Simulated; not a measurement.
# CuB2: a trial structure relaxed

Aim: relax CuB2 from this start, ThSi2 type (I4_1/amd, No. 141), and see where it ends.

Computed with an electronic-structure code (DFT PBE, scalar-relativistic, plane waves, PAW, unless a step's input says otherwise).

### Step 1. The system as given

The structure is tetragonal, space group I4_1/amd (No. 141). Conventional cell: a = 3.106 Å, b = 3.106 Å, c = 10.798 Å, α = 90.00°, β = 90.00°, γ = 90.00°. Around Cu (site symmetry -4m2) lie 12 B at 2.37 to 2.38 Å. Around B (site symmetry 2mm) lie 3 B at 1.79 to 1.80 Å and 6 Cu at 2.37 to 2.38 Å.

As a file:

```
CELL_PARAMETERS angstrom
-1.55281 1.55281 5.39908
1.55281 -1.55281 5.39908
1.55281 1.55281 -5.39908
ATOMIC_POSITIONS crystal
Cu 0.00000 0.00000 0.00000
Cu 0.75000 0.25000 0.50000
B 0.41650 0.41650 0.00000
B 0.16650 0.66650 0.50000
B 0.33350 0.83350 0.50000
B 0.58350 0.58350 0.00000
```

### Step 2. Probe: one point at the start

input.yaml reads:

```yaml
crystal:
  lattice:
    - [-1.5528093142, 1.5528093142, 5.3990795979]
    - [1.5528093142, -1.5528093142, 5.3990795979]
    - [1.5528093142, 1.5528093142, -5.3990795979]
  atoms:
    - { symbol: Cu, position: [0.0, 0.0, 0.0] }
    - { symbol: Cu, position: [0.75, 0.25, 0.5] }
    - { symbol: B, position: [0.4165, 0.4165, 0.0] }
    - { symbol: B, position: [0.1665, 0.6665, 0.5] }
    - { symbol: B, position: [0.3335, 0.8335, 0.5] }
    - { symbol: B, position: [0.5835, 0.5835, 0.0] }
basis:
  ecutwfc: 420
kpoints:
  mp_grid: { grid: [8, 8, 8] }
hamiltonian:
  xc: pbe
scf:
  occupations: { method: gaussian, width: 0.1 }
  lower_state_search: "off"
output:
  forces: true
  stress: true
  eigenvalues: true
```

The run is started by

```console
> dft run input.yaml --threads 1 --pin off --max-ram 2560MiB --backend cpu --events-out ev --progress --plain --runs-dir out
```

Standard output, cut to the lines that bear on the results:

```text
[...]
SCF converged after 7 iterations
Free energy (F): -13871.372691 eV
[...]
E sigma→0 (E₀):  -13871.368597 eV
Entropy (-TS):   -0.008187 eV (-1.365 meV/atom)
Fermi energy:    13.315565 eV
[...]
--- Forces (eV/Å), atoms counted from 1 ---
  atom   1  Cu     0.00000000     0.00000000     0.00000000
  atom   2  Cu     0.00000000     0.00000000    -0.00000000
  atom   3  B     -0.00000000    -0.00000000     0.11020759
  atom   4  B      0.00000000    -0.00000000     0.11020759
  atom   5  B      0.00000000    -0.00000000    -0.11020759
  atom   6  B      0.00000000    -0.00000000    -0.11020759
[...]
--- Stress (GPa, compression-positive) ---
        1.349076       0.000000      -0.000000
        0.000000       1.349076      -0.000000
       -0.000000       0.000000     -19.214183
  P = ⅓ Tr σ = -5.5053 GPa (-55.053 kbar)
--- Band table (eV; the first three rows and the last of 59) ---
[...]
```

Wall time 2.4 s (1 thread of Intel Xeon 6975P-C (Granite Rapids), shared host); peak memory 0.41 GiB.

The probe gives pressure -5.5 GPa, largest force 0.11 eV/Å, gap on this mesh none (metal). Stress or forces are large, so a loose relaxation on a coarse mesh comes first.

### Step 3. Rough relaxation on the coarse mesh

input.yaml, as its differences from that of step 2:

```diff
@@ -25 +25,6 @@
   eigenvalues: true
+relax:
+  adjacent_minimum: "off"
+  f_tol: 0.04
+  max_steps: 70
+  cell: { stress_tol: 0.4 }
```

The run is started by

```console
> dft run input.yaml --threads 1 --pin off --max-ram 2560MiB --backend cpu --events-out ev --progress --plain --runs-dir out
```

Standard output:

```text
Warning: RAYON_NUM_THREADS=1 ignored (pool sized by the plan → 1); use --threads N
basis.fft_grid_basis auto: the FFT boxes are laid along the combinations [[1, 0, 1], [0, 1, 1], [0, 0, 1]] of the cell's own vectors, 3.106, 3.106 and 5.829 Å long. The dense box has 24×24×40 points. Along the cell's own vectors, as sized, it would have 40×40×40, 2.78 times as many. Of the 16 symmetry operations that the crystal satisfies within crystal.symmetry.tolerance (time reversal apart; of a slab, those that keep its plane) the dense box along the cell's own vectors carries 16, and the one as laid loses 12 of those. basis.fft_grid_basis: typed keeps the cell's own vectors: state it where this run's energies or levels are differenced outside the engine with another run's, or held beside a run that keeps those vectors.
Engine: dft, x86_64-unknown-linux-gnu
Pseudopotentials: kind: paw
Pseudopotential: Cu, paw, valence charge 19, recommended cutoff 420 eV (normal), Cu.paw
Pseudopotential: B, paw, valence charge 3, recommended cutoff 420 eV (normal), B.paw
Functional definition: PBE
  parameter kappa = 0.804
  parameter beta = 0.06672455060314922
  exchange = pbe_x(kappa = kappa, mu = beta*pi^2/3)
  correlation = pbe_c(beta = beta)
Crystal: 6 atoms, lattice volume = 52.073 Å³
Basis set: ecut = 420 eV, 999 PW (Γ), FFT grids on a1+a3, a2+a3, a3, exchange–correlation on 48×48×80 points (8 copies of the dense FFT grid, shifted against one another)
Bands: 31, of which v1, the nominal top of the filled ones, is band 25 counted from 1 (24 counted from 0)
Symmetry: 16 space group operations
Space group: I41/amd (ITA 141), of the structure as read, at distance tolerance 3.7e-5 Å
k-points: 59 of 512
Non-local potential: Cu, projectors of the file, l = 0: 3, l = 1: 2, l = 2: 3, l = 3: 1
Non-local potential: B, projectors of the file, l = 0: 2, l = 1: 2, l = 2: 1
PAW form: soft (Blöchl's): semilocal exchange-correlation on the pseudo side does not see the compensation charge
PAW one-centre angular grid: Cu, 590 points (default); XC on 64 Gauss nodes
PAW one-centre angular grid: B, 110 points (default); XC on 64 Gauss nodes
Initial density: superposition of atomic densities (neutral atoms: chi_scale 0, normalization atom), corrected by the library's trained network
Initial wavefunctions: pseudopotential atomic-orbital guess
Functional: x = pbe(κ = 0.804, μ = 0.2195149727645171), c = pbe(β = 0.06672455060314922)
SCF iter   1: F=—  HF=-13871.383438 eV  |F-HF|=—  |Δ(HF+E_count)|=         —  Δρ=9.83e-3  dr2=3.74e-2  ethr=1.77e-3  ⟨swp⟩=5.5  Hψ=6547  notcnv=0  defer=8
preconditioner: auto → Kerker (q_TF=auto, 2.710 Å⁻¹)  [metal: Δε(μ)=0.018 eV  Ē_g=8.864 eV  σ=0.100 eV  W_gap=0.10  n_scr=20 (ndim 8)  ℏωp=30.0 eV  f_vac=0.000  D(μ)=1.59/eV (n_scr^D=12)]
SCF iter   2: F=—  HF=-13871.375675 eV  |F-HF|=—  |Δ(HF+E_count)|=   7.76e-3  Δρ=3.99e-3  dr2=7.58e-3  ethr=7.48e-5  ⟨swp⟩=2.2  Hψ=3239  notcnv=0  defer=12
SCF iter   3: F=—  HF=-13871.373207 eV  |F-HF|=—  |Δ(HF+E_count)|=   2.47e-3  Δρ=2.06e-3  dr2=2.20e-3  ethr=1.52e-5  ⟨swp⟩=2.4  Hψ=2674  notcnv=0  defer=12
SCF iter   4: F=—  HF=-13871.372693 eV  |F-HF|=—  |Δ(HF+E_count)|=   5.14e-4  Δρ=4.37e-4  dr2=1.08e-4  ethr=4.40e-6  ⟨swp⟩=2.2  Hψ=2438  notcnv=0  defer=12
SCF iter   5: F=—  HF=-13871.372675 eV  |F-HF|=—  |Δ(HF+E_count)|=   1.76e-5  Δρ=1.09e-4  dr2=6.62e-6  ethr=2.16e-7  ⟨swp⟩=2.0  Hψ=2695  notcnv=0  defer=12
SCF iter   6: F=—  HF=-13871.372691 eV  |F-HF|=—  |Δ(HF+E_count)|=   1.51e-5  Δρ=3.05e-5  dr2=5.34e-7  ethr=1.32e-8  ⟨swp⟩=2.0  Hψ=2402  notcnv=0  defer=12
SCF iter   7: F=-13871.372691 eV  HF=-13871.372691 eV  |F-HF|=6.17e-8  |Δ(HF+E_count)|=   4.96e-9  Δρ=1.41e-5  dr2=7.65e-8  ethr=2.00e-10  ⟨swp⟩=7.6  Hψ=7788  notcnv=0
SCF 1 converged in 7 iterations: F = -13871.372691 eV  dr2 = 7.65e-8
relax step   1: F+E_penalty+E_count = -13871.37269050 eV  Δ(F+E_penalty+E_count) = +0.000e0 eV  max|allowed force component| = 1.102e-1 eV/Å  Δτ_max = 0.0000 Å  P = -5.505 GPa  Ω = 52.073 Å³  (7 SCF iters, dr2 threshold 1.00e-7 eV, accepted)
Crystal: 6 atoms, lattice volume = 51.379 Å³
Basis set: ecut = 420 eV, 1021 PW (Γ), FFT grids on a1+a3, a2+a3, a3, exchange–correlation on 48×48×80 points (8 copies of the dense FFT grid, shifted against one another)
Initial density: handed on by an earlier stage of this run
Initial wavefunctions: those handed on with the density
iter 1 solved again at ethr=6.03e-5 eV; its pass at ethr=3.10e-3 eV (dr2=3.02e-2 eV) is discarded
SCF iter   1: F=—  HF=-13871.559956 eV  |F-HF|=—  |Δ(HF+E_count)|=         —  Δρ=8.41e-3  dr2=3.02e-2  ethr=6.03e-5  ⟨swp⟩=1.9  Hψ=9153  notcnv=0
preconditioner: auto → Kerker (q_TF=auto, 2.716 Å⁻¹)  [metal: Δε(μ)=0.060 eV  Ē_g=8.988 eV  σ=0.100 eV  W_gap=0.32  n_scr=20 (ndim 8)  ℏωp=30.2 eV  f_vac=0.000  D(μ)=0.71/eV (n_scr^D=2)]
SCF iter   2: F=—  HF=-13871.555014 eV  |F-HF|=—  |Δ(HF+E_count)|=   4.94e-3  Δρ=3.77e-3  dr2=7.15e-3  ethr=6.03e-5  ⟨swp⟩=1.0  Hψ=1830  notcnv=0
SCF iter   3: F=—  HF=-13871.553187 eV  |F-HF|=—  |Δ(HF+E_count)|=   1.83e-3  Δρ=2.18e-3  dr2=2.17e-3  ethr=1.43e-5  ⟨swp⟩=2.0  Hψ=2686  notcnv=0
SCF iter   4: F=—  HF=-13871.552729 eV  |F-HF|=—  |Δ(HF+E_count)|=   4.58e-4  Δρ=3.24e-4  dr2=4.67e-5  ethr=4.34e-6  ⟨swp⟩=2.1  Hψ=2382  notcnv=0
SCF iter   5: F=—  HF=-13871.552749 eV  |F-HF|=—  |Δ(HF+E_count)|=   2.00e-5  Δρ=1.58e-4  dr2=8.20e-6  ethr=9.34e-8  ⟨swp⟩=2.1  Hψ=2892  notcnv=0
SCF iter   6: F=—  HF=-13871.552749 eV  |F-HF|=—  |Δ(HF+E_count)|=   2.09e-7  Δρ=2.37e-5  dr2=2.43e-7  ethr=1.20e-9  ⟨swp⟩=3.4  Hψ=7889  notcnv=0
SCF iter   7: F=-13871.552749 eV  HF=-13871.552749 eV  |F-HF|=8.39e-9  |Δ(HF+E_count)|=   1.60e-7  Δρ=9.98e-6  dr2=3.78e-8  ethr=4.86e-10  ⟨swp⟩=4.1  Hψ=6130  notcnv=0
the search or the solves at the SCF's close seem to have found levels that the self-consistency loop had missed (the run counts 1). By its estimate they hold under 1e-12 electrons; where the run keeps them, the occupations were computed again with them
SCF 2 converged in 7 iterations: F = -13871.552749 eV  dr2 = 3.78e-8
relax step   2: F+E_penalty+E_count = -13871.55274905 eV  Δ(F+E_penalty+E_count) = -1.801e-1 eV  max|allowed force component| = 1.053e-1 eV/Å  Δτ_max = 0.0082 Å  P = -2.438 GPa  Ω = 51.379 Å³  energy of the carried Pulay correction = +1.022e-3 eV  (7 SCF iters, dr2 threshold 6.00e-7 eV, accepted)
Crystal: 6 atoms, lattice volume = 50.941 Å³
Basis set: ecut = 420 eV, 1005 PW (Γ), FFT grids on a1+a3, a2+a3, a3, exchange–correlation on 48×48×80 points (8 copies of the dense FFT grid, shifted against one another)
iter 1 solved again at ethr=6.08e-5 eV; its pass at ethr=3.10e-3 eV (dr2=3.04e-2 eV) is discarded
SCF iter   1: F=—  HF=-13871.607641 eV  |F-HF|=—  |Δ(HF+E_count)|=         —  Δρ=8.93e-3  dr2=3.06e-2  ethr=6.08e-5  ⟨swp⟩=1.1  Hψ=10684  notcnv=0
preconditioner: auto → Kerker (q_TF=auto, 2.720 Å⁻¹)  [metal: Δε(μ)=0.019 eV  Ē_g=9.037 eV  σ=0.100 eV  W_gap=0.11  n_scr=12 (ndim 8)  ℏωp=30.3 eV  f_vac=0.000  D(μ)=0.91/eV (n_scr^D=2)]
SCF iter   2: F=—  HF=-13871.601744 eV  |F-HF|=—  |Δ(HF+E_count)|=   5.90e-3  Δρ=4.72e-3  dr2=9.10e-3  ethr=6.08e-5  ⟨swp⟩=1.0  Hψ=1829  notcnv=0
SCF iter   3: F=—  HF=-13871.599250 eV  |F-HF|=—  |Δ(HF+E_count)|=   2.49e-3  Δρ=2.53e-3  dr2=2.16e-3  ethr=1.82e-5  ⟨swp⟩=2.0  Hψ=2955  notcnv=0
SCF iter   4: F=—  HF=-13871.598573 eV  |F-HF|=—  |Δ(HF+E_count)|=   6.77e-4  Δρ=2.36e-4  dr2=1.79e-5  ethr=4.33e-6  ⟨swp⟩=2.1  Hψ=2598  notcnv=0
SCF iter   5: F=—  HF=-13871.598601 eV  |F-HF|=—  |Δ(HF+E_count)|=   2.84e-5  Δρ=2.22e-4  dr2=1.48e-5  ethr=3.59e-8  ⟨swp⟩=2.1  Hψ=3369  notcnv=0
SCF iter   6: F=—  HF=-13871.598599 eV  |F-HF|=—  |Δ(HF+E_count)|=   2.33e-6  Δρ=3.40e-5  dr2=4.18e-7  ethr=1.20e-9  ⟨swp⟩=4.9  Hψ=10244  notcnv=0
SCF iter   7: F=-13871.598599 eV  HF=-13871.598599 eV  |F-HF|=1.42e-7  |Δ(HF+E_count)|=   7.62e-8  Δρ=1.17e-5  dr2=5.16e-8  ethr=8.37e-10  ⟨swp⟩=4.1  Hψ=6559  notcnv=0
SCF 3 converged in 7 iterations: F = -13871.598599 eV  dr2 = 5.16e-8
relax step   3: F+E_penalty+E_count = -13871.59859882 eV  Δ(F+E_penalty+E_count) = -4.585e-2 eV  max|allowed force component| = 1.009e-1 eV/Å  Δτ_max = 0.0063 Å  P = +0.586 GPa  Ω = 50.941 Å³  energy of the carried Pulay correction = +1.675e-3 eV  (7 SCF iters, dr2 threshold 6.00e-7 eV, accepted)
Crystal: 6 atoms, lattice volume = 50.948 Å³
iter 1 solved again at ethr=5.38e-6 eV; its pass at ethr=3.10e-3 eV (dr2=2.69e-3 eV) is discarded
SCF iter   1: F=—  HF=-13871.607043 eV  |F-HF|=—  |Δ(HF+E_count)|=         —  Δρ=2.67e-3  dr2=2.69e-3  ethr=5.38e-6  ⟨swp⟩=2.0  Hψ=10321  notcnv=0
preconditioner: auto → Kerker (q_TF=auto, 2.720 Å⁻¹)  [metal: Δε(μ)=0.076 eV  Ē_g=9.067 eV  σ=0.100 eV  W_gap=0.41  n_scr=20 (ndim 8)  ℏωp=30.3 eV  f_vac=0.000  D(μ)=0.87/eV (n_scr^D=2)]
SCF iter   2: F=—  HF=-13871.606442 eV  |F-HF|=—  |Δ(HF+E_count)|=   6.00e-4  Δρ=1.60e-3  dr2=1.01e-3  ethr=5.37e-6  ⟨swp⟩=1.0  Hψ=1829  notcnv=0
SCF iter   3: F=—  HF=-13871.606111 eV  |F-HF|=—  |Δ(HF+E_count)|=   3.31e-4  Δρ=1.38e-4  dr2=5.93e-6  ethr=2.02e-6  ⟨swp⟩=2.0  Hψ=2824  notcnv=0
SCF iter   4: F=—  HF=-13871.606115 eV  |F-HF|=—  |Δ(HF+E_count)|=   3.53e-6  Δρ=4.29e-5  dr2=7.15e-7  ethr=1.19e-8  ⟨swp⟩=2.0  Hψ=2827  notcnv=0
iter 5 did not close the SCF: its close was put off for the readings that it lacked (scf_convergence_deferred on its scf_iter line)
SCF iter   5: F=-13871.606115 eV  HF=-13871.606115 eV  |F-HF|=7.18e-8  |Δ(HF+E_count)|=   1.93e-7  Δρ=1.90e-5  dr2=1.54e-7  ethr=1.43e-9  ⟨swp⟩=2.2  Hψ=2724  notcnv=0
SCF iter   6: F=-13871.606115 eV  HF=-13871.606115 eV  |F-HF|=4.32e-9  |Δ(HF+E_count)|=   3.31e-8  Δρ=3.15e-6  dr2=5.89e-9  ethr=3.07e-10  ⟨swp⟩=3.2  Hψ=6944  notcnv=0
SCF 4 converged in 6 iterations: F = -13871.606115 eV  dr2 = 5.89e-9
relax step   4: F+E_penalty+E_count = -13871.60611464 eV  Δ(F+E_penalty+E_count) = -7.516e-3 eV  max|allowed force component| = 2.871e-2 eV/Å  Δτ_max = 0.0004 Å  P = +0.056 GPa  Ω = 50.948 Å³  energy of the carried Pulay correction = +1.664e-3 eV  (6 SCF iters, dr2 threshold 6.00e-7 eV, accepted)
Initial wavefunctions: pseudopotential atomic-orbital guess (no wavefunctions were taken with the density)
iter 1 solved again at ethr=1.26e-8 eV; its pass at ethr=3.10e-3 eV (dr2=6.32e-6 eV) is discarded
SCF iter   1: F=—  HF=-13871.604923 eV  |F-HF|=—  |Δ(HF+E_count)|=         —  Δρ=4.89e-4  dr2=4.75e-6  ethr=1.26e-8  ⟨swp⟩=3.2  Hψ=11561  notcnv=0
preconditioner: auto → Kerker (q_TF=auto, 2.720 Å⁻¹)  [metal: Δε(μ)=0.072 eV  Ē_g=9.069 eV  σ=0.100 eV  W_gap=0.39  n_scr=20 (ndim 8)  ℏωp=30.3 eV  f_vac=0.000  D(μ)=0.85/eV (n_scr^D=2)]
SCF iter   2: F=—  HF=-13871.605152 eV  |F-HF|=—  |Δ(HF+E_count)|=   2.29e-4  Δρ=2.64e-4  dr2=3.18e-6  ethr=9.50e-9  ⟨swp⟩=2.4  Hψ=2929  notcnv=0
SCF iter   3: F=—  HF=-13871.605226 eV  |F-HF|=—  |Δ(HF+E_count)|=   7.42e-5  Δρ=4.55e-5  dr2=1.87e-7  ethr=6.36e-9  ⟨swp⟩=2.7  Hψ=2902  notcnv=0
SCF iter   4: F=—  HF=-13871.605227 eV  |F-HF|=—  |Δ(HF+E_count)|=   1.20e-6  Δρ=5.33e-6  dr2=4.96e-9  ethr=3.73e-10  ⟨swp⟩=2.0  Hψ=3303  notcnv=0
iter 5 did not close the SCF: its close was put off for the readings that it lacked (scf_convergence_deferred on its scf_iter line)
SCF iter   5: F=-13871.605227 eV  HF=-13871.605227 eV  |F-HF|=8.21e-9  |Δ(HF+E_count)|=   2.65e-8  Δρ=3.29e-6  dr2=9.49e-10  ethr=9.93e-12  ⟨swp⟩=2.0  Hψ=3310  notcnv=0
SCF iter   6: F=-13871.605227 eV  HF=-13871.605227 eV  |F-HF|=4.37e-11  |Δ(HF+E_count)|=   8.28e-9  Δρ=4.73e-7  dr2=7.97e-11  ethr=1.90e-12  ⟨swp⟩=2.4  Hψ=5782  notcnv=0
SCF 5 converged in 6 iterations: F = -13871.605227 eV  dr2 = 7.97e-11
relax step   5: F+E_penalty+E_count = -13871.60522731 eV  Δ(F+E_penalty+E_count) = +8.873e-4 eV  max|allowed force component| = 2.764e-2 eV/Å  Δτ_max = 0.0000 Å  P = +0.052 GPa  Ω = 50.948 Å³  stress off target by 3.21e-1 GPa  SCF on the basis re-selected at this cell (its energy is not comparable with the rows above)  (6 SCF iters)
basis re-selected at this cell: Δ(F+E_penalty+E_count) = +8.873e-4 eV, ΔP = -0.005 GPa vs the last step (what re-selecting the basis moved, of the pressure what is left beyond the Pulay correction that the steps carried, after the strain that the cell walked since its last selection, with what the two solves' SCF thresholds leave and, on support functions, any second-order correction that the steps lacked; it is no measure of the basis error at this ecutwfc). This SCF's stress stands 3.21e-1 GPa from its target on what of the cell is left free (relax.cell.stress_tol is 4.00e-1 GPa) and its largest allowed force component is 2.76e-2 eV/Å (relax.f_tol is 4.00e-2 eV/Å): within both
SCF converged after 6 iterations
Free energy (F): -13871.605227 eV
Harris-Foulkes:  -13871.605227 eV  (|F-HF|=4.37e-11)
Internal energy: -13871.600999 eV  (E = F + TS)
E sigma→0 (E₀):  -13871.603113 eV
Entropy (-TS):   -0.004228 eV (-0.705 meV/atom)
Fermi energy:    13.676400 eV
--- Per-component energies (eV) ---
  E_band       = -768.710815
  E_kinetic    = 789.244267
  E_local      = -9757.636876  (includes V_loc(G=0)·N_el)
  E_nonlocal   = 833.898233
  E_hartree    = 4334.674261
  E_xc         = -306.139662
  E_vxc        = -381.833420  (∫ρ·V_xc dr)
  E_paw        = -3644.316297  (= ΣΔE_a)
  E_vpaw       = -921.731203  (= ΣTr[D̂ρ^β])
  E_aug_tail   = 0.000569  (compensation charges beyond the density's cutoff)
  E_ewald      = -6121.325493
  E_smearing   = -0.004228  (= −TS)
  E_closure    = 0.000000  (closes the sum)
  Σ components = -13871.605227   (vs F -13871.605227, Δ=0.00e0)
--- Forces (eV/Å), atoms counted from 1 ---
  atom   1  Cu    -0.00000000    -0.00000000     0.00000000
  atom   2  Cu    -0.00000000    -0.00000000     0.00000000
  atom   3  B     -0.00000000     0.00000000     0.02763953
  atom   4  B     -0.00000000    -0.00000000     0.02763953
  atom   5  B      0.00000000     0.00000000    -0.02763953
  atom   6  B     -0.00000000     0.00000000    -0.02763953
  max |Σ_I F_I| component: 2.26e-17 eV/Å
--- Stress (GPa, compression-positive) ---
        0.237666       0.000000       0.000000
        0.000000       0.237666       0.000000
        0.000000      -0.000000      -0.320729
  P = ⅓ Tr σ = 0.0515 GPa (0.515 kbar)
--- Band table (eV; the first three rows and the last of 59) ---
  k-point 0: bands = ["-99.4389", "-99.4381", "-56.9637", "-56.9520", "-56.7528", "-56.7528", "-56.7515", "-56.7515", "-0.1779", "4.3233", "4.4799", "9.4140", "9.4140", "9.5521", "9.6341", "9.6341", "9.7488", "9.8210", "10.5183", "10.7010", "11.0406", "11.9262", "11.9262", "13.5875", "13.5875", "14.5230", "17.5417", "18.1370", "19.0034", "19.5895", "21.0135"]
  k-point 1: bands = ["-99.4388", "-99.4381", "-56.9632", "-56.9523", "-56.7532", "-56.7532", "-56.7521", "-56.7521", "0.2076", "4.5118", "4.8340", "8.6787", "8.6939", "9.0844", "9.5265", "9.9897", "10.0028", "10.0776", "10.3138", "10.5338", "11.0343", "11.5475", "11.9772", "12.8223", "12.8639", "14.7133", "18.7832", "19.0890", "20.0008", "20.1314", "20.4027"]
  k-point 2: bands = ["-99.4387", "-99.4381", "-56.9617", "-56.9534", "-56.7543", "-56.7542", "-56.7534", "-56.7534", "1.3103", "5.0193", "5.6166", "7.5321", "7.8195", "8.1612", "9.3689", "9.8254", "9.9608", "10.0440", "10.3282", "10.6813", "11.0735", "11.1269", "11.7671", "12.0993", "12.4628", "14.4853", "17.1345", "17.9284", "19.6504", "21.6693", "22.3416"]
  k-point 58: bands = ["-99.4385", "-99.4385", "-56.9578", "-56.9578", "-56.7535", "-56.7535", "-56.7508", "-56.7508", "1.0348", "1.0348", "8.5693", "8.5693", "9.2786", "9.2786", "9.4755", "9.4755", "10.2218", "10.2218", "10.6091", "10.6091", "10.7067", "10.7067", "12.1785", "12.1785", "15.7265", "15.7265", "17.6052", "17.6052", "18.0370", "18.0370", "20.1075"]
--- Relaxed structure (4 steps of the walk, 4 accepted, 1 SCFs on fresh bases) ---
  F+E_penalty+E_count = -13871.60522731 eV   max|allowed force component| = 2.764e-2 eV/Å   (the final SCF, on the basis selected at the relaxed cell)
  cell:  # Å, volume = 50.9477 Å³
    - [-1.5877795161138974, 1.5877795161138974, 5.052245061303058]
    - [1.5877795161138974, -1.5877795161138974, 5.052245061303058]
    - [1.5877795161138974, 1.5877795161138974, -5.052245061303058]
  atoms:
    - { symbol: Cu, position: [1.1714057105755564e-20, 1.1714057105757801e-20, 2.4331759441445176e-33] }
    - { symbol: Cu, position: [0.75, 0.25000000000000006, 0.5] }
    - { symbol: B, position: [0.41519434565610847, 0.41519434565610847, -1.638762794265232e-33] }
    - { symbol: B, position: [0.16519434565610838, 0.6651943456561084, 0.5] }
    - { symbol: B, position: [0.33480565434389165, 0.8348056543438918, 0.5000000000000001] }
    - { symbol: B, position: [0.5848056543438915, 0.5848056543438915, -2.0912098791584792e-33] }
```

Wall time 15 s (1 thread of Intel Xeon 6975P-C (Granite Rapids), shared host); peak memory 0.43 GiB.

Relaxation path:

| step | energy from step 1 (eV/cell) | largest force component (eV/Å) | pressure (GPa) | volume (Å³) |
| --- | --- | --- | --- | --- |
| 1 | 0.0000 | 0.1102 | -5.51 | 52.07 |
| 2 | -0.1801 | 0.1053 | -2.44 | 51.38 |
| 3 | -0.2259 | 0.1009 | 0.59 | 50.94 |
| 4 | -0.2334 | 0.0287 | 0.06 | 50.95 |
| 5 | -0.2325 | 0.0276 | 0.05 | 50.95 |

Step 1 is the start. Step 5 repeats the geometry before it on a plane-wave basis chosen anew for that cell, so its energy need not be comparable with the rows above.

Lengths and angles in the start's conventional setting:

|  | before | after | change |
| --- | --- | --- | --- |
| a (Å) | 3.106 | 3.176 | +2.3 % |
| b (Å) | 3.106 | 3.176 | +2.3 % |
| c (Å) | 10.798 | 10.104 | -6.4 % |
| volume (Å³/atom) | 8.68 | 8.49 | -2.2 % |
| shortest distance (Å) | 1.793 | 1.714 | -4.4 % |
| space group (0.01 Å) | I4_1/amd | I4_1/amd | same |

The run keeps the 16 symmetry operations of the start, so it could not have lowered the symmetry.

(Part 1 of 2 ends here.)
